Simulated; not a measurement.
# The series with 62 electrons, Sm to Ra²⁶⁺, part 2 of 2

What does a rising nuclear charge do to the levels of a fixed set of electrons? The series is run ion by ion, all in [Xe] 4f6 6s2.

The radial solver; scalar-relativistic Kohn-Sham, PBE, spin-polarised, spherical densities, finite nucleus; open shells are filled with parallel spins first. In the logs a row gives level, spin channel, occupation and eigenvalue; Etot, Ekin, Encl (electron-nucleus), Eh (Hartree) and Exc are energies, all in hartree; err is the last residual, it the number of iterations. The steps go on from the part before.

## (9) Os¹⁴⁺

The run's settings:

```text
Z 76
configuration [Xe] 4f6 6s2 5d0 6p0 7s0
relativity scalar-relativistic
functional pbe,pbe
spin polarised
nucleus finite rms 5.4126 fm
c 137.035999084
```

Output:

```text
1s      1   1.0000       -2728.43666756
2s      1   1.0000        -487.73916683
2p      1   3.0000        -426.71117018
3s      1   1.0000        -125.56279620
3p      1   3.0000        -107.63526641
3d      1   5.0000         -87.55993954
4s      1   1.0000         -37.75491042
4p      1   3.0000         -31.67649264
4d      1   5.0000         -24.18880925
4f      1   6.0000         -15.95456403
5s      1   1.0000         -14.35861871
5p      1   3.0000         -12.29777194
6s      1   1.0000          -7.32467241
5d      1   0.0000          -9.66955017
6p      1   0.0000          -6.49546702
7s      1   0.0000          -4.46933877
1s      2   1.0000       -2728.43672719
2s      2   1.0000        -487.73239538
2p      2   3.0000        -426.70592125
3s      2   1.0000        -125.35877559
3p      2   3.0000        -107.42930900
3d      2   5.0000         -87.40310242
4s      2   1.0000         -37.42255539
4p      2   3.0000         -31.35901600
4d      2   5.0000         -23.87916502
4f      2   0.0000         -15.62512313
5s      2   1.0000         -14.25459172
5p      2   3.0000         -12.21609883
6s      2   1.0000          -7.29308516
5d      2   0.0000          -9.60824004
6p      2   0.0000          -6.46872236
7s      2   0.0000          -4.45539358
Etot -17160.264163476222
Ekin 19027.81574262164
Encl -41645.384680417716
Eh 5778.447176426849
Exc -321.1424021069942
err 4.819521654193116e-09
it 15
```

6s down is the highest filled level (-198.45 eV).

## (10) Pt¹⁶⁺

The run's settings:

```text
Z 78
configuration [Xe] 4f6 6s2 5d0 6p0 7s0
relativity scalar-relativistic
functional pbe,pbe
spin polarised
nucleus finite rms 5.427 fm
c 137.035999084
```

Output:

```text
1s      1   1.0000       -2898.61328216
2s      1   1.0000        -524.21980397
2p      1   3.0000        -456.81019635
3s      1   1.0000        -137.43848527
3p      1   3.0000        -117.79589978
3d      1   5.0000         -96.45233001
4s      1   1.0000         -42.82484931
4p      1   3.0000         -36.14987541
4d      1   5.0000         -28.12818031
4f      1   6.0000         -19.37581036
5s      1   1.0000         -17.02487796
5p      1   3.0000         -14.70673437
6s      1   1.0000          -8.92927022
5d      1   0.0000         -11.79952545
6p      1   0.0000          -7.96735900
7s      1   0.0000          -5.53337495
1s      2   1.0000       -2898.61335237
2s      2   1.0000        -524.21220667
2p      2   3.0000        -456.80420694
3s      2   1.0000        -137.21722965
3p      2   3.0000        -117.57160793
3d      2   5.0000         -96.28141903
4s      2   1.0000         -42.47608691
4p      2   3.0000         -35.81813821
4d      2   5.0000         -27.80400887
4f      2   0.0000         -19.02500825
5s      2   1.0000         -16.91731843
5p      2   3.0000         -14.62166774
6s      2   1.0000          -8.89482771
5d      2   0.0000         -11.73338732
6p      2   0.0000          -7.93799113
7s      2   0.0000          -5.51777434
Etot -18287.04490069086
Ekin 20406.018918591766
Encl -44381.353117163
Eh 6021.939393858753
Exc -333.65009597837764
err 6.160810855858419e-09
it 15
```

The top filled level is 6s down, -242.04 eV.

## (11) Hg¹⁸⁺

The run's settings:

```text
Z 80
configuration [Xe] 4f6 6s2 5d0 6p0 7s0
relativity scalar-relativistic
functional pbe,pbe
spin polarised
nucleus finite rms 5.4648 fm
c 137.035999084
```

Output:

```text
1s      1   1.0000       -3075.73135569
2s      1   1.0000        -562.57544222
2p      1   3.0000        -488.13667207
3s      1   1.0000        -150.01825090
3p      1   3.0000        -128.49482013
3d      1   5.0000        -105.81416032
4s      1   1.0000         -48.24385584
4p      1   3.0000         -40.91658709
4d      1   5.0000         -32.33634695
4f      1   6.0000         -23.06110886
5s      1   1.0000         -19.89581267
5p      1   3.0000         -17.29829646
6s      1   1.0000         -10.67138854
5d      1   0.0000         -14.10350575
6p      1   0.0000          -9.56614894
7s      1   0.0000          -6.69665277
1s      2   1.0000       -3075.73143571
2s      2   1.0000        -562.56703753
2p      2   3.0000        -488.12992812
3s      2   1.0000        -149.78026753
3p      2   3.0000        -128.25244356
3d      2   5.0000        -105.62928267
4s      2   1.0000         -47.87902173
4p      2   3.0000         -40.57101619
4d      2   5.0000         -31.99799079
4f      2   0.0000         -22.68929672
5s      2   1.0000         -19.78434111
5p      2   3.0000         -17.20964960
6s      2   1.0000         -10.63410737
5d      2   0.0000         -14.03256377
6p      2   0.0000          -9.53419954
7s      2   0.0000          -6.67941128
Etot -19457.27761896186
Ekin 21856.596469015945
Encl -47233.667317385225
Eh 6266.070895361522
Exc -346.27766595410003
err 6.6587848678012506e-09
it 15
```

Highest occupied level: 6s down at -289.37 eV.

## (12) Pb²⁰⁺

The run's settings:

```text
Z 82
configuration [Xe] 4f6 6s2 5d0 6p0 7s0
relativity scalar-relativistic
functional pbe,pbe
spin polarised
nucleus finite rms 5.5012 fm
c 137.035999084
```

Output:

```text
1s      1   1.0000       -3260.04842512
2s      1   1.0000        -602.88274682
2p      1   3.0000        -520.70146003
3s      1   1.0000        -163.32141905
3p      1   3.0000        -139.73420180
3d      1   5.0000        -115.64333407
4s      1   1.0000         -54.01710523
4p      1   3.0000         -45.97609203
4d      1   5.0000         -36.81129746
4f      1   6.0000         -27.00743635
5s      1   1.0000         -22.97326424
5p      1   3.0000         -20.07188289
6s      1   1.0000         -12.55146767
5d      1   0.0000         -16.57990017
6p      1   0.0000         -11.29097938
7s      1   0.0000          -7.95907588
1s      2   1.0000       -3260.04851427
2s      2   1.0000        -602.87355906
2p      2   3.0000        -520.69394973
3s      2   1.0000        -163.06723057
3p      2   3.0000        -139.47398347
3d      2   5.0000        -115.44458548
4s      2   1.0000         -53.63637937
4p      2   3.0000         -45.61698910
4d      2   5.0000         -36.45901706
4f      2   0.0000         -26.61490382
5s      2   1.0000         -22.85754765
5p      2   3.0000         -19.97950698
6s      2   1.0000         -12.51135005
5d      2   0.0000         -16.50417773
6p      2   0.0000         -11.25647901
7s      2   0.0000          -7.94020128
Etot -20671.914461633573
Ekin 23383.725212922516
Encl -50207.66587581684
Eh 6511.063760975359
Exc -359.03755971460885
err 6.483681720581599e-09
it 15
```

Highest occupied level: 6s down at -340.45 eV.

## (13) Po²²⁺

The run's settings:

```text
Z 84
configuration [Xe] 4f6 6s2 5d0 6p0 7s0
relativity scalar-relativistic
functional pbe,pbe
spin polarised
nucleus finite rms 5.5628 fm
c 137.035999084
```

Output:

```text
1s      1   1.0000       -3451.81219631
2s      1   1.0000        -645.22125618
2p      1   3.0000        -554.51664152
3s      1   1.0000        -177.36885752
3p      1   3.0000        -151.51716077
3d      1   5.0000        -125.93847124
4s      1   1.0000         -60.15082589
4p      1   3.0000         -51.32860631
4d      1   5.0000         -41.55163884
4f      1   6.0000         -31.21243581
5s      1   1.0000         -26.25965498
5p      1   3.0000         -23.02733895
6s      1   1.0000         -14.57036317
5d      1   0.0000         -19.22754917
6p      1   0.0000         -13.14134325
7s      1   0.0000          -9.32087273
1s      2   1.0000       -3451.81229392
2s      2   1.0000        -645.21131518
2p      2   3.0000        -554.50835538
3s      2   1.0000        -177.09900232
3p      2   3.0000        -151.23933931
3d      2   5.0000        -125.72593890
4s      2   1.0000         -59.75426809
4p      2   3.0000         -50.95617943
4d      2   5.0000         -41.18563436
4f      2   0.0000         -30.79942631
5s      2   1.0000         -26.13939210
5p      2   3.0000         -22.93111113
6s      2   1.0000         -14.52740024
5d      2   0.0000         -19.14706813
6p      2   0.0000         -13.10431419
7s      2   0.0000          -9.30036760
Etot -21931.905718903992
Ekin 24991.61717241231
Encl -53308.6887114751
Eh 6757.107133990585
Exc -371.9413138317851
err 1.0064076613424552e-08
it 15
```

The top filled level is 6s down, -395.31 eV.

## (14) Rn²⁴⁺

The run's settings:

```text
Z 86
configuration [Xe] 4f6 6s2 5d0 6p0 7s0
relativity scalar-relativistic
functional pbe,pbe
spin polarised
nucleus finite rms 5.6915 fm
c 137.035999084
```

Output:

```text
1s      1   1.0000       -3651.26069620
2s      1   1.0000        -689.67322964
2p      1   3.0000        -589.59537933
3s      1   1.0000        -192.18278436
3p      1   3.0000        -163.84758674
3d      1   5.0000        -136.69873617
4s      1   1.0000         -66.65210364
4p      1   3.0000         -56.97492488
4d      1   5.0000         -46.55643519
4f      1   6.0000         -35.67424056
5s      1   1.0000         -29.75787637
5p      1   3.0000         -26.16483600
6s      1   1.0000         -16.72926260
5d      1   0.0000         -22.04561626
6p      1   0.0000         -15.11700097
7s      1   0.0000         -10.78252637
1s      2   1.0000       -3651.26080167
2s      2   1.0000        -689.66257033
2p      2   3.0000        -589.58631015
3s      2   1.0000        -191.89781610
3p      2   3.0000        -163.55239815
3d      2   5.0000        -136.47250079
4s      2   1.0000         -66.23967929
4p      2   3.0000         -56.58931048
4d      2   5.0000         -46.17686109
4f      2   0.0000         -35.24096175
5s      2   1.0000         -29.63278747
5p      2   3.0000         -26.06465137
6s      2   1.0000         -16.68343680
5d      2   0.0000         -21.96039655
6p      2   0.0000         -15.07745912
7s      2   0.0000         -10.76038923
Etot -23238.199903643203
Ekin 26684.49478721435
Encl -56542.061333752645
Eh 7004.36642521475
Exc -384.9997823196589
err 7.298502675723147e-09
it 15
```

Highest occupied level: 6s down at -453.98 eV.

## (15) Ra²⁶⁺

The run's settings:

```text
Z 88
configuration [Xe] 4f6 6s2 5d0 6p0 7s0
relativity scalar-relativistic
functional pbe,pbe
spin polarised
nucleus finite rms 5.7211 fm
c 137.035999084
```

Output:

```text
1s      1   1.0000       -3858.86953806
2s      1   1.0000        -736.36345995
2p      1   3.0000        -625.95041960
3s      1   1.0000        -207.79592004
3p      1   3.0000        -176.72956959
3d      1   5.0000        -147.92331551
4s      1   1.0000         -73.53135898
4p      1   3.0000         -62.91612825
4d      1   5.0000         -51.82494542
4f      1   6.0000         -40.39122371
5s      1   1.0000         -33.47203667
5p      1   3.0000         -29.48473214
6s      1   1.0000         -19.02997137
5d      1   0.0000         -25.03345045
6p      1   0.0000         -17.21788970
7s      1   0.0000         -12.34490360
1s      2   1.0000       -3858.86965080
2s      2   1.0000        -736.35212405
2p      2   3.0000        -625.94056248
3s      2   1.0000        -207.49643055
3p      2   3.0000        -176.41724911
3d      2   5.0000        -147.68345332
4s      2   1.0000         -73.10294431
4p      2   3.0000         -62.51740723
4d      2   5.0000         -51.43192150
4f      2   0.0000         -39.93785623
5s      2   1.0000         -33.34184615
5p      2   3.0000         -29.38049836
6s      2   1.0000         -18.98125610
5d      2   0.0000         -24.94350992
6p      2   0.0000         -17.17584605
7s      2   0.0000         -12.32112914
Etot -24592.361294836195
Ekin 28470.07785225349
Encl -59917.23556907986
Eh 7253.027678358404
Exc -398.23125636823033
err 1.624709568974918e-08
it 14
```

Highest occupied level: 6s down at -516.51 eV.

## (16) Summary of results

The summary covers parts 1 to 2.

| ion | E (hartree) | ε(5p up) (eV) | ε(5p down) (eV) | ε(6s up) (eV) | ε(4f up) (eV) | ε(6s down) (eV) | <r>(6s down) (bohr) |
| --- | --- | --- | --- | --- | --- | --- | --- |
| Sm | -10426.7492 | -23.925 | -21.892 | -3.673 | -3.670 | -3.433 | 4.419 |
| Gd²⁺ | -11269.3534 | -50.031 | -48.077 | -18.271 | -37.059 | -17.937 | 3.175 |
| Dy⁴⁺ | -12150.9234 | -83.584 | -81.654 | -38.177 | -82.101 | -37.741 | 2.614 |
| Er⁶⁺ | -13071.8455 | -123.14 | -121.19 | -62.505 | -136.46 | -61.975 | 2.263 |
| Yb⁸⁺ | -14032.6026 | -168.23 | -166.23 | -90.919 | -199.25 | -90.302 | 2.013 |
| Hf¹⁰⁺ | -15033.8108 | -218.59 | -216.53 | -123.25 | -269.97 | -122.55 | 1.821 |
| W¹²⁺ | -16076.1343 | -274.09 | -271.95 | -159.40 | -348.34 | -158.62 | 1.667 |
| Os¹⁴⁺ | -17160.2642 | -334.64 | -332.42 | -199.31 | -434.15 | -198.45 | 1.541 |
| Pt¹⁶⁺ | -18287.0449 | -400.19 | -397.88 | -242.98 | -527.24 | -242.04 | 1.434 |
| Hg¹⁸⁺ | -19457.2776 | -470.71 | -468.30 | -290.38 | -627.52 | -289.37 | 1.341 |
| Pb²⁰⁺ | -20671.9145 | -546.18 | -543.67 | -341.54 | -734.91 | -340.45 | 1.261 |
| Po²²⁺ | -21931.9057 | -626.61 | -623.99 | -396.48 | -849.33 | -395.31 | 1.190 |
| Rn²⁴⁺ | -23238.1999 | -711.98 | -709.26 | -455.23 | -970.75 | -453.98 | 1.127 |
| Ra²⁶⁺ | -24592.3613 | -802.32 | -799.48 | -517.83 | -1099.1 | -516.51 | 1.070 |

**Reading.** Between Sm and Ra²⁶⁺, 6s down binds 150 times more strongly and its mean radius falls by a factor 4.13. 4f up drops below 5p up between Dy⁴⁺ and Er⁶⁺. 4f up drops below 6s up between Sm and Gd²⁺. With rising charge the levels order more and more by their principal quantum number, as in hydrogen. The configuration is held, so it need not be the ground state of every ion.

Time and hardware: 14 timed runs behind this took 0.19 to 0.2 s of wall time each (median 0.2 s), on one thread (processor not recorded).
